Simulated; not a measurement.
# Sr2CoReO6: one candidate structure, part 2 of 2

Where does Sr2CoReO6 go from the start given, K2NaScF6 type (Fm-3m, No. 225)?

DFT PBE, scalar-relativistic, plane waves, PAW.

### 4 The relaxation

input.yaml

```yaml
crystal:
  lattice:
    - [0.0, 3.9692633281, 3.9692633281]
    - [3.9692633281, 0.0, 3.9692633281]
    - [3.9692633281, 3.9692633281, 0.0]
  atoms:
    - { symbol: Sr, position: [0.25, 0.25, 0.25] }
    - { symbol: Sr, position: [0.75, 0.75, 0.75] }
    - { symbol: Co, position: [0.5, 0.5, 0.5], spin: 2.51 }
    - { symbol: Re, position: [0.0, 0.0, 0.0], spin: -0.3 }
    - { symbol: O, position: [0.7588611611, 0.2411388389, 0.2411388389] }
    - { symbol: O, position: [0.2411388389, 0.7588611611, 0.2411388389] }
    - { symbol: O, position: [0.2411388389, 0.7588611611, 0.7588611611] }
    - { symbol: O, position: [0.7588611611, 0.2411388389, 0.7588611611] }
    - { symbol: O, position: [0.2411388389, 0.2411388389, 0.7588611611] }
    - { symbol: O, position: [0.7588611611, 0.7588611611, 0.2411388389] }
basis:
  ecutwfc: 420
kpoints:
  mp_grid: { grid: [8, 8, 8] }
hamiltonian:
  xc: pbe
scf:
  occupations: { method: gaussian, width: 0.1 }
output:
  forces: true
  stress: true
  eigenvalues: true
  populations: true
  write_density: true
  write_potential: true
  elf: true
  volumetric_format: npy
magnetization:
  spin_polarized: true
relax:
  adjacent_minimum: "off"
  f_tol: 0.01
  max_steps: 80
  cell: { stress_tol: 0.05 }
```

The run is started by

```
$ dft run input.yaml --threads 1 --pin off --max-ram 2560MiB --backend cpu --events-out ev --progress --plain --runs-dir out
```

Output:

```text
Warning: RAYON_NUM_THREADS=1 ignored (pool sized by the plan → 1); use --threads N
Engine: dft, aarch64-unknown-linux-gnu
Pseudopotentials: kind: paw
Pseudopotential: Sr, paw, valence charge 10, recommended cutoff 420 eV (normal), Sr.paw
Pseudopotential: Co, paw, valence charge 17, recommended cutoff 420 eV (normal), Co.paw
Pseudopotential: Re, paw, valence charge 15, recommended cutoff 420 eV (normal), Re.paw
Pseudopotential: O, paw, valence charge 6, recommended cutoff 420 eV (normal), O.paw
Functional definition: PBE
  parameter kappa = 0.804
  parameter beta = 0.06672455060314922
  exchange = pbe_x(kappa = kappa, mu = beta*pi^2/3)
  correlation = pbe_c(beta = beta)
Crystal: 10 atoms, lattice volume = 125.072 Å³
Basis set: ecut = 420 eV, 2421 PW (Γ), exchange–correlation on 80×80×80 points (8 copies of the dense FFT grid, shifted against one another)
Bands: 56, of which v1, the nominal top of the filled ones, is band 44 counted from 1 (43 counted from 0)
Symmetry: 48 space group operations
Space group: Fm-3m (ITA 225), of the structure as read, at distance tolerance 5.0e-5 Å
Magnetic group: BNS 225.116 (UNI 1618), of the structure as read, at distance tolerance 5.0e-5 Å
k-points: 29 of 512
Non-local potential: Sr, projectors of the file, l = 0: 3, l = 1: 2, l = 2: 2
Non-local potential: Co, projectors of the file, l = 0: 3, l = 1: 2, l = 2: 3, l = 3: 1
Non-local potential: Re, projectors of the file, l = 0: 3, l = 1: 2, l = 2: 2, l = 3: 1
Non-local potential: O, projectors of the file, l = 0: 2, l = 1: 2, l = 2: 1
PAW form: soft (Blöchl's): semilocal exchange-correlation on the pseudo side does not see the compensation charge
PAW one-centre angular grid: Sr, 110 points (default); XC on 64 Gauss nodes
PAW one-centre angular grid: Co, 590 points (default); XC on 64 Gauss nodes
PAW one-centre angular grid: Re, 590 points (default); XC on 64 Gauss nodes
PAW one-centre angular grid: O, 110 points (default); XC on 64 Gauss nodes
Initial density: superposition of atomic densities (chi_scale 0.1, normalization cell, long waves kept (reshape's long-wave potential 0.00 eV rms))
Starting moments: Σ|m| = 2.81 μB on 2 of 10 sites
Initial wavefunctions: pseudopotential atomic-orbital guess
Functional: x = pbe(κ = 0.804, μ = 0.2195149727645171), c = pbe(β = 0.06672455060314922)
SCF iter   1: F=—  HF=-26492.643875 eV  |F-HF|=—  |Δ(HF+E_count)|=         —  Δρ=5.96e-2 (↑5.55e-2 ↓5.96e-2)  dr2=1.65e1  dr2_m=2.24e-1  M=2.013 μB ∫|m|=2.631 μB  β_m=0.30  ethr=3.10e-3  ⟨swp⟩=8.6  Hψ=14948  notcnv=0
Mixer restart at iter 1: flushing history
preconditioner: auto → Resta (q_TF=auto, 2.573 Å⁻¹)  ε∞=5.6  [insulator: Δε(μ)=0.187 eV  Ē_g=12.698 eV  σ=0.100 eV  W_gap=0.80  n_scr=26 (ndim 8)  ℏωp=27.4 eV  f_vac=0.000  D(μ)=0.47/eV (n_scr^D=0)  ε∞_Penn≈5.6]
spin=Collinear: Resta preconditioning applied to the charge; magnetization (m = ρ↑ − ρ↓) channel mixes plain (no charge-response kernel on spin).
SCF iter   2: F=—  HF=-26493.392715 eV  |F-HF|=—  |Δ(HF+E_count)|=   7.49e-1  Δρ=2.57e-2 (↑2.28e-2 ↓2.57e-2)  dr2=2.99e0  dr2_m=1.49e-1  M=2.121 μB ∫|m|=2.902 μB  β_m=0.36  ethr=3.10e-3  ⟨swp⟩=3.0  Hψ=7060  notcnv=0  defer=271
preconditioner: auto → Kerker (q_TF=auto, 2.573 Å⁻¹)  [metal: Δε(μ)=0.050 eV  Ē_g=12.827 eV  σ=0.100 eV  W_gap=0.28  n_scr=26 (ndim 8)  ℏωp=27.4 eV  f_vac=0.000  D(μ)=3.65/eV (n_scr^D=26)]
spin=Collinear: Kerker preconditioning applied to the charge; magnetization (m = ρ↑ − ρ↓) channel mixes plain (no charge-response kernel on spin).
SCF iter   3: F=—  HF=-26493.160594 eV  |F-HF|=—  |Δ(HF+E_count)|=   2.32e-1  Δρ=1.53e-2 (↑1.43e-2 ↓1.53e-2)  dr2=1.22e0  dr2_m=4.37e-2  M=2.072 μB ∫|m|=2.928 μB  β_m=0.50  ethr=3.10e-3  ⟨swp⟩=2.7  Hψ=4311  notcnv=0  defer=260
SCF iter   4: F=—  HF=-26492.973778 eV  |F-HF|=—  |Δ(HF+E_count)|=   1.87e-1  Δρ=7.76e-3 (↑5.99e-3 ↓7.76e-3)  dr2=2.04e-1  dr2_m=2.60e-3  M=2.023 μB ∫|m|=3.053 μB  β_m=0.75  ethr=1.39e-3  ⟨swp⟩=4.1  Hψ=6554  notcnv=0  defer=259
SCF iter   5: F=—  HF=-26493.052891 eV  |F-HF|=—  |Δ(HF+E_count)|=         —  Δρ=4.90e-3 (↑3.29e-3 ↓4.90e-3)  dr2=3.62e-2  dr2_m=1.14e-2  M=2.001 μB ∫|m|=3.192 μB  β_m=0.75  ethr=2.31e-4  ⟨swp⟩=3.0  Hψ=6069  notcnv=0  defer=233
Mixer restart at iter 5: flushing history
SCF iter   6: F=—  HF=-26493.047695 eV  |F-HF|=—  |Δ(HF+E_count)|=   5.20e-3  Δρ=4.11e-3 (↑2.54e-3 ↓4.11e-3)  dr2=3.26e-2  dr2_m=9.66e-4  M=2.001 μB ∫|m|=3.125 μB  β_m=0.64  ethr=4.12e-5  ⟨swp⟩=2.0  Hψ=6034  notcnv=0  defer=234
SCF iter   7: F=—  HF=-26493.048738 eV  |F-HF|=—  |Δ(HF+E_count)|=   1.04e-3  Δρ=8.57e-4 (↑6.74e-4 ↓8.57e-4)  dr2=3.04e-3  dr2_m=9.72e-5  M=2.001 μB ∫|m|=3.161 μB  β_m=0.66  ethr=3.70e-5  ⟨swp⟩=2.1  Hψ=6522  notcnv=0  defer=231
SCF iter   8: F=—  HF=-26493.048594 eV  |F-HF|=—  |Δ(HF+E_count)|=   1.44e-4  Δρ=1.16e-3 (↑5.16e-4 ↓1.16e-3)  dr2=2.73e-3  dr2_m=1.86e-4  M=2.000 μB ∫|m|=3.141 μB  β_m=0.74  ethr=3.46e-6  ⟨swp⟩=2.0  Hψ=5829  notcnv=0  defer=231
SCF iter   9: F=—  HF=-26493.048864 eV  |F-HF|=—  |Δ(HF+E_count)|=   2.70e-4  Δρ=6.55e-4 (↑4.24e-4 ↓6.55e-4)  dr2=1.10e-3  dr2_m=2.37e-5  M=2.000 μB ∫|m|=3.140 μB  β_m=0.70  ethr=3.10e-6  ⟨swp⟩=2.7  Hψ=5067  notcnv=0  defer=231
SCF iter  10: F=—  HF=-26493.048835 eV  |F-HF|=—  |Δ(HF+E_count)|=   2.91e-5  Δρ=2.68e-4 (↑8.93e-5 ↓2.68e-4)  dr2=1.28e-4  dr2_m=2.04e-5  M=2.000 μB ∫|m|=3.148 μB  β_m=0.85  ethr=1.25e-6  ⟨swp⟩=2.1  Hψ=4668  notcnv=0  defer=231
SCF iter  11: F=—  HF=-26493.048858 eV  |F-HF|=—  |Δ(HF+E_count)|=   2.28e-5  Δρ=1.38e-4 (↑4.51e-5 ↓1.38e-4)  dr2=3.55e-5  dr2_m=3.31e-6  M=2.000 μB ∫|m|=3.149 μB  β_m=0.82  ethr=1.46e-7  ⟨swp⟩=2.4  Hψ=4697  notcnv=0  defer=231
SCF iter  12: F=—  HF=-26493.048758 eV  |F-HF|=—  |Δ(HF+E_count)|=   9.99e-5  Δρ=2.36e-5 (↑1.06e-5 ↓2.36e-5)  dr2=5.94e-7  dr2_m=2.68e-7  M=2.000 μB ∫|m|=3.147 μB  β_m=0.91  ethr=4.03e-8  ⟨swp⟩=2.6  Hψ=4835  notcnv=0  defer=231
SCF iter  13: F=—  HF=-26493.048758 eV  |F-HF|=—  |Δ(HF+E_count)|=   2.54e-7  Δρ=3.94e-6 (↑2.41e-6 ↓3.94e-6)  dr2=2.86e-8  dr2_m=5.22e-9  M=2.000 μB ∫|m|=3.147 μB  β_m=0.96  ethr=6.75e-10  ⟨swp⟩=2.1  Hψ=4676  notcnv=0  defer=231
SCF iter  14: F=-26493.048758 eV  HF=-26493.048758 eV  |F-HF|=4.91e-8  |Δ(HF+E_count)|=   1.41e-8  Δρ=5.57e-6 (↑7.66e-7 ↓5.57e-6)  dr2=5.70e-8  dr2_m=7.30e-9  M=2.000 μB ∫|m|=3.147 μB  ethr=3.25e-11  ⟨swp⟩=14.8  Hψ=24138  notcnv=0
SCF 1 converged in 14 iterations: F = -26493.048758 eV  dr2 = 5.70e-8
relax step   1: F+E_penalty+E_count = -26493.04875821 eV  Δ(F+E_penalty+E_count) = +0.000e0 eV  max|allowed force component| = 3.894e-3 eV/Å  Δτ_max = 0.0000 Å  P = +0.190 GPa  Ω = 125.072 Å³  (14 SCF iters, dr2 threshold 1.00e-7 eV, accepted)
[... 16 lines left out ...]
relax step   2: F+E_penalty+E_count = -26493.04831733 eV  Δ(F+E_penalty+E_count) = +4.409e-4 eV  max|allowed force component| = 6.549e-3 eV/Å  Δτ_max = 0.0001 Å  P = +0.001 GPa  Ω = 125.212 Å³  energy of the carried Pulay correction = -5.251e-4 eV  (7 SCF iters, dr2 threshold 9.02e-8 eV, accepted)
[... 15 lines left out ...]
relax step   3: F+E_penalty+E_count = -26493.04872915 eV  Δ(F+E_penalty+E_count) = -4.118e-4 eV  max|allowed force component| = 6.412e-3 eV/Å  Δτ_max = 0.0000 Å  P = +0.008 GPa  Ω = 125.212 Å³  stress off target by 7.98e-3 GPa  SCF on the basis re-selected at this cell (its energy is not comparable with the rows above)  (9 SCF iters)
basis re-selected at this cell: Δ(F+E_penalty+E_count) = -4.118e-4 eV, ΔP = +0.007 GPa vs the last step (what re-selecting the basis moved, of the pressure what is left beyond the Pulay correction that the steps carried, after the strain that the cell walked since its last selection, with what the two solves' SCF thresholds leave and, on support functions, any second-order correction that the steps lacked; it is no measure of the basis error at this ecutwfc). This SCF's stress stands 7.98e-3 GPa from its target on what of the cell is left free (relax.cell.stress_tol is 5.00e-2 GPa) and its largest allowed force component is 6.41e-3 eV/Å (relax.f_tol is 1.00e-2 eV/Å): within both
SCF converged after 9 iterations
Magnetization: 2.0004 μB (45.0002 up, 42.9998 down)
Absolute magnetization: 3.1541 μB (∫|ρ↑−ρ↓|, with the PAW one-centre terms)
Spin contamination: 0.4706 ħ² per cell (⟨S²⟩ above its minimum at these occupations)
Per-site moments (μB) at R_I (Å): [(-0.005580138879533737, 1.1585577427792446), (-0.005580138879533819, 1.1585577427792444), (2.2858529822922864, 0.8480336629716686), (-0.26854862378862543, 0.7898986453271866), (0.026329532573575617, 0.789898645327187), (0.026329532573575745, 0.789898645327187), (0.026329532573575596, 0.7898986453271866), (0.02632953257357568, 0.7898986453271866), (0.026329532573575478, 0.7898986453271868), (0.02632953257357559, 0.7898986453271866)]
Free energy (F): -26493.048729 eV
Harris-Foulkes:  -26493.048729 eV  (|F-HF|=7.28e-12)
Internal energy: -26493.035158 eV  (E = F + TS)
E sigma→0 (E₀):  -26493.041943 eV
Entropy (-TS):   -0.013571 eV (-1.357 meV/atom)
Fermi energy:    12.329262 eV
--- Per-component energies (eV) ---
  E_band       = -666.682442
  E_kinetic    = 2524.908057
  E_local      = -8391.543912  (includes V_loc(G=0)·N_el)
  E_nonlocal   = 1202.220928
  E_hartree    = 3160.896802
  E_xc         = -1350.352798
  E_vxc        = -1395.411442  (∫ρ·V_xc dr)
  E_paw        = -16513.008084  (= ΣΔE_a)
  E_vpaw       = -928.664311  (= ΣTr[D̂ρ^β])
  E_aug_tail   = 0.014743  (compensation charges beyond the density's cutoff)
  E_ewald      = -7126.170894
  E_smearing   = -0.013571  (= −TS)
  E_closure    = -0.000000  (closes the sum)
  Σ components = -26493.048729   (vs F -26493.048729, Δ=0.00e0)
--- Forces (eV/Å), atoms counted from 1 ---
  atom   1  Sr     0.00000000     0.00000000     0.00000000
  atom   2  Sr    -0.00000000    -0.00000000    -0.00000000
  atom   3  Co     0.00000000    -0.00000000     0.00000000
  atom   4  Re    -0.00000000     0.00000000    -0.00000000
  atom   5  O     -0.00641217     0.00000000    -0.00000000
  atom   6  O      0.00000000    -0.00641217    -0.00000000
  atom   7  O      0.00641217    -0.00000000     0.00000000
  atom   8  O     -0.00000000     0.00641217    -0.00000000
  atom   9  O      0.00000000     0.00000000    -0.00641217
  atom  10  O     -0.00000000    -0.00000000     0.00641217
  max |Σ_I F_I| component: 2.43e-17 eV/Å
--- Stress (GPa, compression-positive) ---
        0.007979      -0.000000      -0.000000
       -0.000000       0.007979      -0.000000
       -0.000000      -0.000000       0.007979
  P = ⅓ Tr σ = 0.0080 GPa (0.080 kbar)
--- Band table (eV; the first three rows and the last of 58) ---
  k-point 0 ↑: bands = ["-84.3210", "-70.5602", "-47.6076", "-47.6076", "-47.6076", "-32.3969", "-32.3969", "-32.3969", "-22.9372", "-22.8895", "-7.8816", "-6.8863", "-6.8863", "-6.3774", "-6.3774", "-6.3774", "-5.1271", "-5.1271", "-5.1271", "-4.9073", "-4.9073", "-4.9073", "4.0756", "4.7640", "4.7640", "5.4682", "5.4682", "5.4682", "6.7701", "6.7701", "6.7701", "8.7252", "8.7252", "8.7252", "9.2638", "9.2638", "9.2638", "9.7006", "9.7006", "9.7006", "9.8562", "9.8562", "9.8562", "10.3917", "10.3917", "12.7852", "12.7852", "12.7852", "15.3885", "15.3885", "15.5522", "16.7172", "16.7172", "16.7172", "18.1823", "18.1823"]
[... 3 lines left out ...]
--- Relaxed structure (2 steps of the walk, 2 accepted, 1 SCFs on fresh bases) ---
  F+E_penalty+E_count = -26493.04872915 eV   max|allowed force component| = 6.412e-3 eV/Å   (the final SCF, on the basis selected at the relaxed cell)
  cell:  # Å, volume = 125.2120 Å³
    - [-1.9107645123358462e-35, 3.9707449898154072, 3.9707449898154072]
    - [3.9707449898154072, 3.1846075205597433e-35, 3.9707449898154072]
    - [3.9707449898154072, 3.9707449898154072, 1.2738430082238974e-35]
  atoms:
    - { symbol: Sr, position: [0.25, 0.25, 0.25] }
    - { symbol: Sr, position: [0.75, 0.75, 0.75] }
    - { symbol: Co, position: [0.5, 0.5, 0.5] }
    - { symbol: Re, position: [1.7071841845469043e-21, -3.4143683690936806e-22, -6.828736738187637e-22] }
    - { symbol: O, position: [0.7588732326345131, 0.2411267673654871, 0.2411267673654871] }
    - { symbol: O, position: [0.2411267673654871, 0.7588732326345131, 0.2411267673654871] }
    - { symbol: O, position: [0.24112676736548722, 0.758873232634513, 0.758873232634513] }
    - { symbol: O, position: [0.758873232634513, 0.24112676736548722, 0.758873232634513] }
    - { symbol: O, position: [0.24112676736548708, 0.24112676736548708, 0.7588732326345131] }
    - { symbol: O, position: [0.758873232634513, 0.758873232634513, 0.24112676736548722] }
--- Löwdin populations: 10 sites ---
  site symbol       q [e]    m [muB]
     0     Sr      8.2928    -0.0083
     1     Sr      8.2928    -0.0083
     2     Co     15.9157     2.3137
     3     Re     13.3242    -0.4723
     4      O      6.9032     0.0340
     5      O      6.9032     0.0340
     6      O      6.9032     0.0340
     7      O      6.9032     0.0340
     8      O      6.9032     0.0340
     9      O      6.9032     0.0340
  spilling = 0.008581 (of n_electrons = 88.000000)
```

Run time: 2.2 min. Hardware: 1 thread of Arm Neoverse V1, shared host; peak memory 0.65 GiB.

Relaxation path:

```csv
step,E - E(step 1) (eV/cell),largest force component (eV/Å),pressure (GPa),volume (Å³)
1,0.0000,0.0039,0.19,125.07
2,0.0004,0.0065,0.00,125.21
3,0.0000,0.0064,0.01,125.21
```

Step 1 is the start. Step 3 repeats the geometry before it on a plane-wave basis chosen anew for that cell, so its energy need not be comparable with the rows above.

Lengths and angles in the start's conventional setting:

|  | before | after | change |
| --- | --- | --- | --- |
| a (Å) | 7.939 | 7.941 | 0.0 % |
| b (Å) | 7.939 | 7.941 | 0.0 % |
| c (Å) | 7.939 | 7.941 | 0.0 % |
| volume (Å³/atom) | 12.51 | 12.52 | +0.1 % |
| shortest distance (Å) | 1.914 | 1.915 | 0.0 % |
| space group (0.01 Å) | Fm-3m | Fm-3m | same |

Forces and stress were held to the start's 48 operations: a distortion of lower symmetry was not tested.

Per atom:

| atom | moment in the atom's sphere (μB) | Löwdin electrons |
| --- | --- | --- |
| Sr1 | -0.01 | 8.29 |
| Sr2 | -0.01 | 8.29 |
| Co3 | 2.29 | 15.92 |
| Re4 | -0.27 | 13.32 |
| O5 | 0.03 | 6.90 |
| O6 | 0.03 | 6.90 |
| O7 | 0.03 | 6.90 |
| O8 | 0.03 | 6.90 |
| O9 | 0.03 | 6.90 |
| O10 | 0.03 | 6.90 |

The Löwdin counts miss 0.75 of the 88 electrons, which the atomic orbitals do not span, so they are no charges.

The maps below are laid out on this run's own conventional cell (a, b, c = 7.941, 7.941, 7.941 Å).

Density in a lattice plane of the grid's cell (edges 7.94 and 7.94 Å, at 0.000 of the third edge), which holds Co and Re and O.

Ten even steps from ' ' (0.03 e/Å³) to '@' (47.47 e/Å³):
```
....                  ..::..                  ..
                                                
                                                
..                                              
....                  ......                  ..
                        ..                      
                                                
                                                
::..                  ......                  ..
@@==        ....      ......      ....        ==
::..                  ......                  ..
                                                
                                                
                        ..                      
....                  ......                  ..
..                                              
                                                
                                                
....                  ..::..                  ..
....      ....        ==@@==        ....      ..
```
Columns run along the first of these edges and rows up along the second, over one cell in 24 and 20 even steps from the bottom left corner. Atoms in the plane (fractional): Co at (0.00, 0.50), Co at (0.50, 1.00), Re at (0.00, 0.00), Re at (0.50, 0.50), O at (0.24, 1.00), O at (0.74, 0.50), O at (0.26, 0.50), O at (0.76, 1.00), O at (0.00, 0.24), O at (0.50, 0.74), O at (0.00, 0.76), O at (0.50, 0.26).

ELF in the same plane.

Values, 12 rows by 12 columns:
```
0.57 0.28 0.59 0.81 0.46 0.14 0.29 0.14 0.46 0.81 0.59 0.28
0.78 0.59 0.06 0.14 0.05 0.46 0.76 0.46 0.05 0.14 0.06 0.59
0.31 0.81 0.14 0.01 0.14 0.81 0.31 0.81 0.14 0.01 0.14 0.81
0.76 0.46 0.05 0.14 0.06 0.59 0.78 0.59 0.06 0.14 0.05 0.46
0.29 0.14 0.46 0.81 0.59 0.28 0.57 0.28 0.59 0.81 0.46 0.14
0.98 0.29 0.76 0.31 0.78 0.57 0.20 0.57 0.78 0.31 0.76 0.29
0.29 0.14 0.46 0.81 0.59 0.28 0.57 0.28 0.59 0.81 0.46 0.14
0.76 0.46 0.05 0.14 0.06 0.59 0.78 0.59 0.06 0.14 0.05 0.46
0.31 0.81 0.14 0.01 0.14 0.81 0.31 0.81 0.14 0.01 0.14 0.81
0.78 0.59 0.06 0.14 0.05 0.46 0.76 0.46 0.05 0.14 0.06 0.59
0.57 0.28 0.59 0.81 0.46 0.14 0.29 0.14 0.46 0.81 0.59 0.28
0.20 0.57 0.78 0.31 0.76 0.29 0.98 0.29 0.76 0.31 0.78 0.57
```
Columns run along the first of these edges and rows up along the second, over one cell in 12 and 12 even steps from the bottom left corner. Atoms in the plane (fractional): Co at (0.00, 0.50), Co at (0.50, 1.00), Re at (0.00, 0.00), Re at (0.50, 0.50), O at (0.24, 1.00), O at (0.74, 0.50), O at (0.26, 0.50), O at (0.76, 1.00), O at (0.00, 0.24), O at (0.50, 0.74), O at (0.00, 0.76), O at (0.50, 0.26).

Both are smooth fields of the valence electrons: close to the nuclei they are not physical.

Spin density (up less down) in a lattice plane of the grid's cell (edges 7.94 and 7.94 Å, at 0.000 of the third edge), which holds Co and Re and O.

Ten even steps from '0' (-0.13 e/Å³) to '9' (8.41 e/Å³):
```
000000000001310000000000
000000000000000000000000
000000000000000000000000
000000000000000000000000
000000000000000000000000
000000000000000000000000
000000000000000000000000
000000000000000000000000
310000000000000000000001
941000000000000000000014
310000000000000000000001
000000000000000000000000
000000000000000000000000
000000000000000000000000
000000000000000000000000
000000000000000000000000
000000000000000000000000
000000000000000000000000
000000000001310000000000
000000000014941000000000
```
Columns run along the first of these edges and rows up along the second, over one cell in 24 and 20 even steps from the bottom left corner. Atoms in the plane (fractional): Co at (0.00, 0.50), Co at (0.50, 1.00), Re at (0.00, 0.00), Re at (0.50, 0.50), O at (0.24, 1.00), O at (0.74, 0.50), O at (0.26, 0.50), O at (0.76, 1.00), O at (0.00, 0.24), O at (0.50, 0.74), O at (0.00, 0.76), O at (0.50, 0.26).

Maxima of ELF outside the ion cores: 0.83 beside O, off the lines to its neighbours, 0.6 Å from O; 0.83 in the shell around O, 0.6 Å from O.

### 5 Results

The summary covers parts 1 to 2. Changes of volume or cell count from the first structure of part 1.

Formation energies count from the elements, computed with the same settings in runs not shown here.

```
                          quantity                                                                      value
               cell (conventional)  a = 7.941 Å, b = 7.941 Å, c = 7.941 Å, α = 90.00°, β = 90.00°, γ = 90.00°
                       space group                                                            Fm-3m (No. 225)
                            volume                                                              12.52 Å³/atom
                   gap on the mesh                                                               none (metal)
formation energy from the elements                                                             -2.056 eV/atom
                    largest moment                                                                    2.29 μB
```

What this shows: The space group stayed Fm-3m, and from the first guess the volume went from 12.17 to 12.52 Å³/atom. With -2.06 eV/atom it lies under the elements, which doesn't yet make it stable against other compounds of them. Spin-orbit coupling is left out for Re. Without a U such compounds often come out metallic though many are antiferromagnetic insulators.
